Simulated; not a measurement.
# CH9GePSi: two torsions

Aim: map the energy of CH₉GePSi, SMILES [SiH3][CH2][GeH2][PH2] over two coordinates, and find its wells, ridges and stiffness.

Method: RKS PBE0-D4/def2-SVP; program: unnamed code.

### Step 1. Starting geometry

SMILES `[SiH3][CH2][GeH2][PH2]`, 13 atoms, charge 0, spin multiplicity 1.

Atoms are counted from 1 here; the program's logs count them from 0.

Bond lengths: Si1–C2 1.892 Å, Si1–H5 1.506 Å, Si1–H6 1.507 Å, Si1–H7 1.506 Å, C2–Ge3 1.980 Å, C2–H8 1.111 Å, C2–H9 1.110 Å, Ge3–P4 2.349 Å, Ge3–H10 1.555 Å, Ge3–H11 1.555 Å, P4–H12 1.442 Å, P4–H13 1.443 Å. Angles: C2–Si1–H5 110.3°, C2–Si1–H6 111.4°, C2–Si1–H7 110.0°, H5–Si1–H6 108.4°, H5–Si1–H7 108.3°, H6–Si1–H7 108.4°, Si1–C2–Ge3 113.8°, Si1–C2–H8 109.7°, Si1–C2–H9 110.1°, Ge3–C2–H8 107.7°, Ge3–C2–H9 108.1°, H8–C2–H9 107.2°, C2–Ge3–P4 113.8°, C2–Ge3–H10 109.4°, C2–Ge3–H11 109.8°, P4–Ge3–H10 107.5°, P4–Ge3–H11 107.6°, H10–Ge3–H11 108.5° and more.

Geometry (Å):

```xyz
13
CH9GePSi
Si   -1.3170    1.5691   -0.8371
C    -0.5356    0.3531    0.3841
Ge    0.9238   -0.7343   -0.3947
P     1.9218   -2.2162    1.1309
H    -1.8991    0.8278   -2.0115
H    -2.4171    2.3693   -0.1884
H    -0.2740    2.5262   -1.3506
H    -0.1178    0.9082    1.2505
H    -1.3075   -0.3397    0.7803
H     2.0395    0.2058   -0.9314
H     0.3771   -1.5782   -1.5805
H     0.6478   -2.7094    1.5940
H     1.9787   -1.2163    2.1692
```

This geometry comes from a loose relaxation at PBE in a small basis, which is not shown.

### Step 2. The minimum at this level

input.yaml reads:

```yaml
crystal:
  periodic: [false, false, false]
  atoms:
    - { symbol: Si, position_ang: [-1.316996, 1.569064, -0.837051] }
    - { symbol: C, position_ang: [-0.535597, 0.3531, 0.384108] }
    - { symbol: Ge, position_ang: [0.923754, -0.734326, -0.394699] }
    - { symbol: P, position_ang: [1.921753, -2.216218, 1.13088] }
    - { symbol: H, position_ang: [-1.899053, 0.827784, -2.011515] }
    - { symbol: H, position_ang: [-2.417136, 2.369269, -0.188439] }
    - { symbol: H, position_ang: [-0.274021, 2.526206, -1.350628] }
    - { symbol: H, position_ang: [-0.117805, 0.908249, 1.250476] }
    - { symbol: H, position_ang: [-1.307531, -0.339683, 0.780262] }
    - { symbol: H, position_ang: [2.039498, 0.20576, -0.931412] }
    - { symbol: H, position_ang: [0.377091, -1.578152, -1.580489] }
    - { symbol: H, position_ang: [0.647849, -2.709423, 1.59396] }
    - { symbol: H, position_ang: [1.978694, -1.21633, 2.169246] }
basis:
  gaussian: { orbitals: def2-SVP }
hamiltonian:
  xc: pbe0
  dispersion: d4
output:
  forces: true
relax:
  f_tol: 0.003
  max_steps: 120
```

Started as:

```console
$ dft run input.yaml --threads 1 --pin off --max-ram 2560MiB --backend cpu --events-out ev --progress --plain --runs-dir out
```

The log of the run, shortened:

```text
Warning: RAYON_NUM_THREADS=1 ignored (pool sized by the plan → 1); use --threads N
[...]
Functional definition: PBE0
[...]
1348 factors; integrals over basis functions are off by at most 3.2e-4 eV
[...]
mean field -74839.72412805 eV, -2750.3091335189 hartree, gradient 2.5e-5 eV, S^2 0.000000; 0 other end points of the search recorded, 0 dependent functions left out
[...]
reference -74839.72415927 eV, -2750.3091346662 hartree; 38, 38 occupied and 89, 89 virtual orbitals, 1348 factors
relax step   1: F+E_penalty+E_count = -74839.99052908 eV  Δ(F+E_penalty+E_count) = +0.000e0 eV  max|allowed force component| = 3.578e-1 eV/Å  Δτ_max = 0.0000 Å  (24 SCF iters, accepted)
[...]
relax step   3: F+E_penalty+E_count = -74840.00760888 eV  Δ(F+E_penalty+E_count) = -1.055e-3 eV  max|allowed force component| = 3.117e-2 eV/Å  Δτ_max = 0.0187 Å  (25 SCF iters, accepted)
[...]
relax step   5: F+E_penalty+E_count = -74840.00835261 eV  Δ(F+E_penalty+E_count) = -1.302e-4 eV  max|allowed force component| = 5.671e-3 eV/Å  Δτ_max = 0.0153 Å  (21 SCF iters, accepted)
[...]
relax step   7: F+E_penalty+E_count = -74840.00837830 eV  Δ(F+E_penalty+E_count) = -2.568e-5 eV  max|allowed force component| = 9.726e-4 eV/Å  Δτ_max = 0.0043 Å  (18 SCF iters, accepted)
[...]
relax step   9: F+E_penalty+E_count = -74840.00839799 eV  Δ(F+E_penalty+E_count) = +3.801e-6 eV  max|allowed force component| = 3.497e-3 eV/Å  Δτ_max = 0.0020 Å  (18 SCF iters, rejected (line search))
[...]
mean field -74839.74048126 eV, -2750.3097344881 hartree, gradient 1.0e-5 eV, S^2 0.000000; 1 other end points of the search recorded, 0 dependent functions left out
[...]
reference -74839.74051239 eV, -2750.3097356324 hartree; 38, 38 occupied and 89, 89 virtual orbitals, 1348 factors
Total energy: -74840.00843494 eV, -2750.3195816043 hartree
Atom 0 at    -1.314195     1.560355    -0.831751 Å, force    -0.000072    -0.000017    -0.000006 eV/Å
Atom 1 at    -0.522043     0.348933     0.370126 Å, force    -0.001075     0.000537     0.000603 eV/Å
Atom 2 at     0.926089    -0.729693    -0.395671 Å, force     0.000613    -0.000070    -0.000165 eV/Å
Atom 3 at     1.884327    -2.207864     1.127824 Å, force    -0.000713    -0.000044     0.000725 eV/Å
Atom 4 at    -1.897657     0.826935    -1.997332 Å, force     0.000039    -0.000093     0.000042 eV/Å
Atom 5 at    -2.406220     2.340052    -0.169260 Å, force     0.000050    -0.000058    -0.000220 eV/Å
Atom 6 at    -0.291588     2.522978    -1.346074 Å, force    -0.000045    -0.000058     0.000064 eV/Å
Atom 7 at    -0.116248     0.901912     1.233466 Å, force     0.000391    -0.000180    -0.000263 eV/Å
Atom 8 at    -1.291715    -0.338854     0.757909 Å, force     0.000472    -0.000062    -0.000044 eV/Å
Atom 9 at     2.046803     0.193786    -0.915150 Å, force    -0.000246    -0.000075    -0.000128 eV/Å
Atom 10 at     0.388269    -1.562668    -1.576991 Å, force     0.000141     0.000318     0.000109 eV/Å
Atom 11 at     0.619350    -2.673740     1.604909 Å, force     0.000429     0.000125    -0.000282 eV/Å
Atom 12 at     1.995329    -1.216832     2.152693 Å, force     0.000018    -0.000322    -0.000435 eV/Å
Dipole moment:    -0.166046     0.084412     0.189518 e Å
```

It took 92 s on 1 thread of Arm Neoverse V2, shared host; peak memory 0.33 GiB.

Along the way:

```csv
step,energy from step 1 (eV),largest force component (eV/Å)
1,0.0000,0.3578
2,-0.0160,0.0797
3,-0.0171,0.0312
4,-0.0177,0.0125
5,-0.0178,0.0057
6,-0.0169,0.0899
7,-0.0178,0.0010
8,-0.0179,0.0027
9,-0.0179,0.0035
10,-0.0179,0.0011
```

Close pairs (by a distance rule), those that changed most:

```csv
bond,before (Å),after (Å),change (Å)
Ge3–P4,2.349,2.329,-0.020
C2–Ge3,1.980,1.961,-0.018
P4–H13,1.443,1.430,-0.013
P4–H12,1.442,1.430,-0.012
Ge3–H11,1.555,1.542,-0.012
Ge3–H10,1.555,1.542,-0.012
Si1–C2,1.892,1.881,-0.011
Si1–H6,1.507,1.496,-0.011
```

### Step 3. Setting up the map

- dihedral C2–Ge3–P4–H12: 12 values from −180 to 150 °, periodic
- dihedral Si1–C2–Ge3–P4: 12 values from −180 to 150 °, periodic

Nothing else is relaxed (all other coordinates rigid). Energies count from the relaxed molecule at the same level. Points are written as (first, second).

Of the runs on the grid, 3 are shown in the steps below; the others differ only in the two coordinates.

### Step 4. Grid point (−90°, −150°)

input.yaml reads:

```yaml
crystal:
  periodic: [false, false, false]
  atoms:
    - { symbol: Si, position_ang: [-1.314195, 1.560355, -0.831751] }
    - { symbol: C, position_ang: [-0.522043, 0.348933, 0.370126] }
    - { symbol: Ge, position_ang: [0.926089, -0.729693, -0.395671] }
    - { symbol: P, position_ang: [1.13381, -2.8312, 0.586555] }
    - { symbol: H, position_ang: [-1.897657, 0.826935, -1.997332] }
    - { symbol: H, position_ang: [-2.40622, 2.340052, -0.16926] }
    - { symbol: H, position_ang: [-0.291588, 2.522978, -1.346074] }
    - { symbol: H, position_ang: [-0.116248, 0.901912, 1.233466] }
    - { symbol: H, position_ang: [-1.291715, -0.338854, 0.757909] }
    - { symbol: H, position_ang: [2.27232, 0.001574, -0.217963] }
    - { symbol: H, position_ang: [0.677586, -0.942935, -1.902784] }
    - { symbol: H, position_ang: [2.05031, -2.371492, 1.583307] }
    - { symbol: H, position_ang: [2.179063, -3.238807, -0.300082] }
basis:
  gaussian: { orbitals: def2-SVP }
hamiltonian:
  xc: pbe0
  dispersion: d4
output:
  forces: true
```

Started as:

```console
$ dft run input.yaml --threads 1 --pin off --max-ram 2560MiB --backend cpu --events-out ev --progress --plain --runs-dir out
```

The log of the run, shortened:

```text
Warning: RAYON_NUM_THREADS=1 ignored (pool sized by the plan → 1); use --threads N
[...]
[... 1 set-up line as earlier in the session ...]
[...]
1252 factors; integrals over basis functions are off by at most 1.3e-3 eV
[...]
mean field -74839.69540675 eV, -2750.3080780304 hartree, gradient 6.8e-5 eV, S^2 0.000000; 0 other end points of the search recorded, 0 dependent functions left out
[...]
reference -74839.69543834 eV, -2750.3080791914 hartree; 38, 38 occupied and 89, 89 virtual orbitals, 1252 factors
Total energy: -74839.96064887 eV, -2750.3178254986 hartree
Atom 0 at    -1.314195     1.560355    -0.831751 Å, force     0.013176    -0.025855    -0.018563 eV/Å
Atom 1 at    -0.522043     0.348933     0.370126 Å, force     0.007400    -0.111563     0.104366 eV/Å
Atom 2 at     0.926089    -0.729693    -0.395671 Å, force     0.246279     0.073626    -0.098300 eV/Å
Atom 3 at     1.133810    -2.831200     0.586555 Å, force    -0.128754    -0.094126     0.098037 eV/Å
Atom 4 at    -1.897657     0.826935    -1.997332 Å, force     0.003660    -0.000102     0.011102 eV/Å
Atom 5 at    -2.406220     2.340052    -0.169260 Å, force     0.013135    -0.001623     0.010540 eV/Å
Atom 6 at    -0.291588     2.522978    -1.346074 Å, force     0.005787     0.000202    -0.003836 eV/Å
Atom 7 at    -0.116248     0.901912     1.233466 Å, force    -0.019414    -0.022590     0.005320 eV/Å
Atom 8 at    -1.291715    -0.338854     0.757909 Å, force    -0.036658     0.029229    -0.009075 eV/Å
Atom 9 at     2.272320     0.001574    -0.217963 Å, force    -0.025204     0.134097    -0.074807 eV/Å
Atom 10 at     0.677586    -0.942935    -1.902784 Å, force    -0.026255    -0.031046    -0.013339 eV/Å
Atom 11 at     2.050310    -2.371492     1.583307 Å, force    -0.036490    -0.013794    -0.004481 eV/Å
Atom 12 at     2.179063    -3.238807    -0.300082 Å, force    -0.016662     0.063545    -0.006965 eV/Å
Dipole moment:     0.091183     0.084152     0.118096 e Å
```

Run time: 8.4 s. Hardware: 1 thread of Arm Neoverse V2, shared host; peak memory 0.3 GiB.

That is 4.6 kJ/mol from the zero.

### Step 5. The run at (−30°, 150°)

input.yaml reads:

```yaml
crystal:
  periodic: [false, false, false]
  atoms:
    - { symbol: Si, position_ang: [-1.314195, 1.560355, -0.831751] }
    - { symbol: C, position_ang: [-0.522043, 0.348933, 0.370126] }
    - { symbol: Ge, position_ang: [0.926089, -0.729693, -0.395671] }
    - { symbol: P, position_ang: [2.550011, -1.336662, 1.159551] }
    - { symbol: H, position_ang: [-1.897657, 0.826935, -1.997332] }
    - { symbol: H, position_ang: [-2.40622, 2.340052, -0.16926] }
    - { symbol: H, position_ang: [-0.291588, 2.522978, -1.346074] }
    - { symbol: H, position_ang: [-0.116248, 0.901912, 1.233466] }
    - { symbol: H, position_ang: [-1.291715, -0.338854, 0.757909] }
    - { symbol: H, position_ang: [1.629436, 0.061121, -1.517538] }
    - { symbol: H, position_ang: [0.348955, -2.0276, -0.996476] }
    - { symbol: H, position_ang: [2.354323, -0.163004, 1.952678] }
    - { symbol: H, position_ang: [3.614638, -0.74779, 0.408139] }
basis:
  gaussian: { orbitals: def2-SVP }
hamiltonian:
  xc: pbe0
  dispersion: d4
output:
  forces: true
```

Started as:

```console
$ dft run input.yaml --threads 1 --pin off --max-ram 2560MiB --backend cpu --events-out ev --progress --plain --runs-dir out
```

The log of the run, shortened:

```text
Warning: RAYON_NUM_THREADS=1 ignored (pool sized by the plan → 1); use --threads N
[...]
[... 1 set-up line as earlier in the session ...]
[...]
1252 factors; integrals over basis functions are off by at most 1.2e-3 eV
[...]
mean field -74839.66169440 eV, -2750.3068391245 hartree, gradient 7.7e-5 eV, S^2 0.000000; 0 other end points of the search recorded, 0 dependent functions left out
[...]
reference -74839.66172545 eV, -2750.3068402658 hartree; 38, 38 occupied and 89, 89 virtual orbitals, 1252 factors
Total energy: -74839.92903990 eV, -2750.3166638903 hartree
Atom 0 at    -1.314195     1.560355    -0.831751 Å, force     0.025719    -0.009997    -0.024802 eV/Å
Atom 1 at    -0.522043     0.348933     0.370126 Å, force     0.009515    -0.060654     0.125052 eV/Å
Atom 2 at     0.926089    -0.729693    -0.395671 Å, force     0.042565    -0.000935    -0.207724 eV/Å
Atom 3 at     2.550011    -1.336662     1.159551 Å, force     0.034581    -0.017775     0.174031 eV/Å
Atom 4 at    -1.897657     0.826935    -1.997332 Å, force     0.004575    -0.003903    -0.001739 eV/Å
Atom 5 at    -2.406220     2.340052    -0.169260 Å, force    -0.000209    -0.013224     0.007134 eV/Å
Atom 6 at    -0.291588     2.522978    -1.346074 Å, force    -0.002793    -0.005909     0.011032 eV/Å
Atom 7 at    -0.116248     0.901912     1.233466 Å, force    -0.033975     0.035274    -0.016700 eV/Å
Atom 8 at    -1.291715    -0.338854     0.757909 Å, force     0.010076     0.021391     0.021912 eV/Å
Atom 9 at     1.629436     0.061121    -1.517538 Å, force    -0.052660     0.020695    -0.082355 eV/Å
Atom 10 at     0.348955    -2.027600    -0.996476 Å, force    -0.031662     0.045558    -0.027011 eV/Å
Atom 11 at     2.354323    -0.163004     1.952678 Å, force     0.030069     0.006511    -0.010440 eV/Å
Atom 12 at     3.614638    -0.747790     0.408139 Å, force    -0.035801    -0.017033     0.031610 eV/Å
Dipole moment:    -0.059558     0.138679     0.081846 e Å
```

Wall time 8.3 s (1 thread of Arm Neoverse V2, shared host); peak memory 0.29 GiB.

On the map this point reads 7.7 kJ/mol.

### Step 6. Point (60°, −60°)

input.yaml reads:

```yaml
crystal:
  periodic: [false, false, false]
  atoms:
    - { symbol: Si, position_ang: [-1.314195, 1.560355, -0.831751] }
    - { symbol: C, position_ang: [-0.522043, 0.348933, 0.370126] }
    - { symbol: Ge, position_ang: [0.926089, -0.729693, -0.395671] }
    - { symbol: P, position_ang: [0.24878, -2.044998, -2.194414] }
    - { symbol: H, position_ang: [-1.897657, 0.826935, -1.997332] }
    - { symbol: H, position_ang: [-2.40622, 2.340052, -0.16926] }
    - { symbol: H, position_ang: [-0.291588, 2.522978, -1.346074] }
    - { symbol: H, position_ang: [-0.116248, 0.901912, 1.233466] }
    - { symbol: H, position_ang: [-1.291715, -0.338854, 0.757909] }
    - { symbol: H, position_ang: [1.499599, -1.673823, 0.680607] }
    - { symbol: H, position_ang: [2.057222, 0.192883, -0.893674] }
    - { symbol: H, position_ang: [-0.16559, -0.920106, -2.973986] }
    - { symbol: H, position_ang: [-1.060243, -2.256943, -1.659288] }
basis:
  gaussian: { orbitals: def2-SVP }
hamiltonian:
  xc: pbe0
  dispersion: d4
output:
  forces: true
```

Started as:

```console
$ dft run input.yaml --threads 1 --pin off --max-ram 2560MiB --backend cpu --events-out ev --progress --plain --runs-dir out
```

The log of the run, shortened:

```text
Warning: RAYON_NUM_THREADS=1 ignored (pool sized by the plan → 1); use --threads N
[...]
[... 1 set-up line as earlier in the session ...]
[...]
1252 factors; integrals over basis functions are off by at most 1.2e-3 eV
[...]
mean field -74839.72361539 eV, -2750.3091146790 hartree, gradient 7.0e-5 eV, S^2 0.000000; 0 other end points of the search recorded, 0 dependent functions left out
[...]
reference -74839.72364609 eV, -2750.3091158072 hartree; 38, 38 occupied and 89, 89 virtual orbitals, 1252 factors
Total energy: -74840.01023295 eV, -2750.3196476799 hartree
Atom 0 at    -1.314195     1.560355    -0.831751 Å, force    -0.010205    -0.010479     0.033702 eV/Å
Atom 1 at    -0.522043     0.348933     0.370126 Å, force    -0.041350     0.028388    -0.047561 eV/Å
Atom 2 at     0.926089    -0.729693    -0.395671 Å, force     0.036470    -0.023472     0.010427 eV/Å
Atom 3 at     0.248780    -2.044998    -2.194414 Å, force     0.014786     0.030861    -0.012793 eV/Å
Atom 4 at    -1.897657     0.826935    -1.997332 Å, force    -0.016475     0.023902     0.006684 eV/Å
Atom 5 at    -2.406220     2.340052    -0.169260 Å, force     0.006308    -0.006303    -0.003473 eV/Å
Atom 6 at    -0.291588     2.522978    -1.346074 Å, force     0.006549    -0.005097    -0.006867 eV/Å
Atom 7 at    -0.116248     0.901912     1.233466 Å, force     0.012553     0.010375     0.014462 eV/Å
Atom 8 at    -1.291715    -0.338854     0.757909 Å, force     0.000070    -0.002352    -0.002292 eV/Å
Atom 9 at     1.499599    -1.673823     0.680607 Å, force    -0.006229    -0.001033     0.013289 eV/Å
Atom 10 at     2.057222     0.192883    -0.893674 Å, force     0.005290    -0.006305    -0.007400 eV/Å
Atom 11 at    -0.165590    -0.920106    -2.973986 Å, force    -0.005910    -0.024000     0.008733 eV/Å
Atom 12 at    -1.060243    -2.256943    -1.659288 Å, force    -0.001857    -0.014484    -0.006912 eV/Å
Dipole moment:    -0.124256     0.105641     0.230882 e Å
```

Run time: 8.6 s. Hardware: 1 thread of Arm Neoverse V2, shared host; peak memory 0.3 GiB.

That is −0.17 kJ/mol from the zero.

### Step 7. The map

144 points were computed. Energies in kJ/mol, from the relaxed molecule at the same level:

```tsv
dihedral Si1–C2–Ge3–P4 (°) ↓, dihedral C2–Ge3–P4–H12 (°) →	−180	−150	−120	−90	−60	−30	0	30	60	90	120	150
150	4.4	7.1	7.6	5.0	5.0	7.7	6.7	2.6	2.6	6.5	7.8	5.0
120	6.2	8.7	9.1	6.5	6.4	9.2	8.5	4.5	4.3	8.6	10.0	7.1
90	4.7	7.0	7.1	4.4	4.3	6.7	6.0	2.2	1.8	6.1	8.0	5.5
60	2.8	5.3	4.9	2.0	2.7	5.9	4.1	0.0	0.7	4.1	5.0	2.8
30	3.5	7.2	7.5	4.0	4.1	10.3	10.9	3.7	4.7	11.3	9.6	3.9
0	5.4	7.9	8.1	5.6	7.1	12.2	13.1	7.2	6.7	12.6	12.7	7.6
−30	3.7	7.1	7.5	3.8	3.5	8.9	11.6	5.5	3.1	10.2	11.0	4.6
−60	1.8	4.6	5.5	3.1	2.7	4.8	4.4	1.1	−0.2	3.5	6.1	3.1
−90	4.2	6.9	7.2	4.9	5.3	7.9	6.5	2.1	1.8	5.6	6.8	4.5
−120	6.2	8.9	9.0	6.4	6.8	9.8	9.1	4.7	4.2	8.1	9.4	6.7
−150	4.8	7.3	7.4	4.6	4.8	7.6	6.9	2.9	2.4	6.3	7.8	5.3
−180	2.9	5.6	5.9	3.2	3.2	5.7	4.7	0.9	0.6	4.3	5.9	3.4
```

The largest force on an atom (eV/Å) at each point:

```
dihedral Si1–C2–Ge3–P4 (°) ↓, dihedral C2–Ge3–P4–H12 (°) →  −180  −150  −120   −90   −60   −30     0    30    60    90   120   150
                                                       150  0.28  0.27  0.26  0.26  0.25  0.21  0.14  0.07  0.07  0.14  0.22  0.27
                                                       120  0.30  0.28  0.28  0.29  0.28  0.23  0.16  0.14  0.14  0.15  0.24  0.29
                                                        90  0.28  0.26  0.26  0.27  0.26  0.21  0.13  0.08  0.09  0.13  0.22  0.27
                                                        60  0.27  0.26  0.26  0.26  0.25  0.22  0.14  0.07  0.07  0.12  0.21  0.26
                                                        30  0.30  0.30  0.30  0.30  0.29  0.25  0.19  0.11  0.12  0.17  0.24  0.28
                                                         0  0.33  0.32  0.32  0.33  0.32  0.27  0.21  0.17  0.17  0.21  0.27  0.32
                                                       −30  0.30  0.30  0.30  0.30  0.29  0.24  0.18  0.14  0.10  0.18  0.25  0.29
                                                       −60  0.26  0.26  0.26  0.27  0.26  0.22  0.14  0.07  0.07  0.13  0.21  0.25
                                                       −90  0.27  0.26  0.26  0.27  0.27  0.22  0.14  0.09  0.09  0.12  0.20  0.25
                                                      −120  0.29  0.28  0.28  0.30  0.29  0.25  0.16  0.14  0.14  0.15  0.23  0.28
                                                      −150  0.26  0.26  0.27  0.28  0.27  0.23  0.15  0.07  0.07  0.13  0.21  0.25
                                                      −180  0.23  0.23  0.23  0.23  0.23  0.19  0.12  0.03  0.03  0.11  0.19  0.22
```

On the same grid, dipole moment (D):

```tsv
dihedral Si1–C2–Ge3–P4 (°) ↓, dihedral C2–Ge3–P4–H12 (°) →	−180	−150	−120	−90	−60	−30	0	30	60	90	120	150
150	0.85	0.57	0.23	0.17	0.51	0.82	1.07	1.22	1.33	1.38	1.30	1.10
120	1.14	0.90	0.60	0.35	0.44	0.71	0.99	1.21	1.39	1.51	1.49	1.35
90	1.35	1.15	0.92	0.72	0.70	0.84	1.05	1.27	1.47	1.61	1.62	1.51
60	1.46	1.32	1.15	1.03	1.01	1.11	1.21	1.34	1.53	1.65	1.67	1.59
30	1.48	1.39	1.29	1.24	1.26	1.31	1.41	1.40	1.50	1.67	1.65	1.57
0	1.39	1.38	1.38	1.39	1.45	1.53	1.50	1.47	1.47	1.49	1.54	1.46
−30	1.24	1.28	1.38	1.47	1.56	1.64	1.68	1.52	1.40	1.42	1.32	1.27
−60	1.02	1.13	1.30	1.45	1.57	1.66	1.66	1.55	1.36	1.22	1.12	1.01
−90	0.71	0.89	1.13	1.33	1.49	1.61	1.62	1.49	1.29	1.07	0.86	0.71
−120	0.34	0.56	0.86	1.12	1.33	1.48	1.52	1.41	1.23	1.01	0.74	0.46
−150	0.21	0.19	0.53	0.82	1.08	1.28	1.38	1.34	1.24	1.09	0.86	0.55
−180	0.52	0.21	0.18	0.49	0.79	1.05	1.22	1.27	1.27	1.23	1.08	0.82
```

### Step 8. Summary of results

| quantity | value |
| --- | --- |
| lowest point | (60°, −60°), −0.17 kJ/mol |
| highest computed point | (0°, 0°), 13.2 kJ/mol above the lowest |
| largest force on an atom (eV/Å) | 0.03 at (60°, −180°) to 0.33 at (−180°, 0°); 0.07 at the lowest point |
| dipole moment (D) | 0.17 at (−90°, 150°) to 1.68 at (0°, −30°); 1.36 at the lowest point |
| time for the whole task | 22 min on 1 thread, shared host |

The lowest computed point is at (60°, −60°), −0.17 kJ/mol from the relaxed molecule at the same level. The highest computed point, (0°, 0°), lies 13.2 kJ/mol above the lowest.
